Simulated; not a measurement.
A first try at a rigid scan of one bond length of CH₆BClSi, SMILES C[SiH2]BCl, using the Python package of the program (0.2.0).

`scan_ch6bclsi.py`
```python
"""Potential curve of CH6BClSi along one bond."""

import logging
import sys

import dft
import matplotlib.pyplot as plt
import numpy as np

logging.basicConfig(stream=sys.stdout, format="%(levelname)s:%(name)s:%(message)s")
logger = logging.getLogger("dft_job")
logger.setLevel(logging.INFO)


def main() -> None:
    mol = (
        dft.Crystal.molecule()
        .atom("C", (-1.0573, 0.871, -0.1105))
        .atom("Si", (-0.1391, -0.5207, 0.5747))
        .atom("B", (1.5636, -0.6096, -0.3065))
        .atom("Cl", (1.7726, -0.8303, -2.1216))
        .atom("H", (-1.2467, 0.7631, -1.2305))
        .atom("H", (-2.0954, 0.9848, 0.375))
        .atom("H", (-0.5241, 1.8621, 0.0594))
        .atom("H", (-0.8316, -1.7514, 0.3287))
        .atom("H", (0.0551, -0.3087, 2.0633))
        .atom("H", (2.5861, -0.5115, 0.371))
    )

    symbols = [site.symbol for site in mol.cartesian_sites]
    start = np.array([site.position_ang for site in mol.cartesian_sites])
    axis = (start[0] - start[1]) / np.linalg.norm(start[0] - start[1])
    moving = [0, 4, 5, 6]
    lengths, energies = [1.53, 1.66, 1.8, 1.98, 2.25, 2.7, 3.24, 3.97], []
    for length in lengths:
        xyz = start.copy()
        xyz[moving] += (length - np.linalg.norm(start[0] - start[1])) * axis
        point = dft.Crystal.molecule()
        for symbol, place in zip(symbols, xyz):
            point = point.atom(symbol, place.tolist())
        model = point.calculation()
        model = model.basis(gaussian="def2-SVP")
        model = model.functional("PBE", dispersion="d3bj")
        model = model.spin("collinear", total=2)
        model = model.spin("collinear")
        summary = model.run(threads=1, backend="cpu").report
        energies.append(summary["free_energy_ev"])
        logger.info(f"r = {length:6.3f} A  E = {energies[-1]:.5f} eV  <S^2> = {abs(summary['mean_field']['state']['spin_squared']):.3f}")

    print("energy above the lowest point (eV):", [round(e - min(energies), 3) for e in energies])
    plt.figure(figsize=(4.5, 3))
    plt.plot(lengths, np.array(energies) - min(energies), "o-")
    plt.xlabel("bond length (A)")
    plt.ylabel("E - E(min) (eV)")
    plt.tight_layout()
    plt.savefig("scan.png", dpi=100)


if __name__ == "__main__":
    main()
```

```console
$ python scan_ch6bclsi.py
INFO:dft_job:r =  1.530 A  E = -22186.97935 eV  <S^2> = 2.003
INFO:dft_job:r =  1.660 A  E = -22188.34017 eV  <S^2> = 2.003
INFO:dft_job:r =  1.800 A  E = -22188.91550 eV  <S^2> = 2.003
INFO:dft_job:r =  1.980 A  E = -22188.94634 eV  <S^2> = 2.003
INFO:dft_job:r =  2.250 A  E = -22188.40873 eV  <S^2> = 2.004
INFO:dft_job:r =  2.700 A  E = -22187.64298 eV  <S^2> = 2.007
INFO:dft_job:r =  3.240 A  E = -22187.80698 eV  <S^2> = 2.007
INFO:dft_job:r =  3.970 A  E = -22187.90967 eV  <S^2> = 2.008
energy above the lowest point (eV): [1.967, 0.606, 0.031, 0.0, 0.538, 1.303, 1.139, 1.037]
```

The script ran to its end, but the result can't be trusted. Why?

The fault: the spin state is higher than the ground state's. Mended:

```diff
--- before
+++ after
@@ -43,3 +43,2 @@
         model = model.functional("PBE", dispersion="d3bj")
-        model = model.spin("collinear", total=2)
         model = model.spin("collinear")
```

The mended script runs so:

```console
$ python scan_ch6bclsi.py
INFO:dft_job:r =  1.530 A  E = -22189.79949 eV  <S^2> = 0.000
INFO:dft_job:r =  1.660 A  E = -22191.22017 eV  <S^2> = 0.000
INFO:dft_job:r =  1.800 A  E = -22191.83898 eV  <S^2> = 0.000
INFO:dft_job:r =  1.980 A  E = -22191.89297 eV  <S^2> = 0.000
INFO:dft_job:r =  2.250 A  E = -22191.30667 eV  <S^2> = 0.000
INFO:dft_job:r =  2.700 A  E = -22189.99051 eV  <S^2> = 0.000
INFO:dft_job:r =  3.240 A  E = -22188.71040 eV  <S^2> = 0.043
INFO:dft_job:r =  3.970 A  E = -22188.06435 eV  <S^2> = 0.858
energy above the lowest point (eV): [2.093, 0.673, 0.054, 0.0, 0.586, 1.902, 3.183, 3.829]
```

Caveats:
- Total energies depend on the basis set; only differences at equal settings carry meaning.
- The rest of the molecule is held rigid at a force-field or estimated start geometry, and the basis set is modest; single-reference methods fail as a bond breaks.
- The expectation value of S² is noticeably off S(S+1) in at least one run, so that state is spin-contaminated.
- Finished in 43 s on 1 thread of Arm Neoverse V2, with other jobs on the host, peak memory 0.31 GiB.
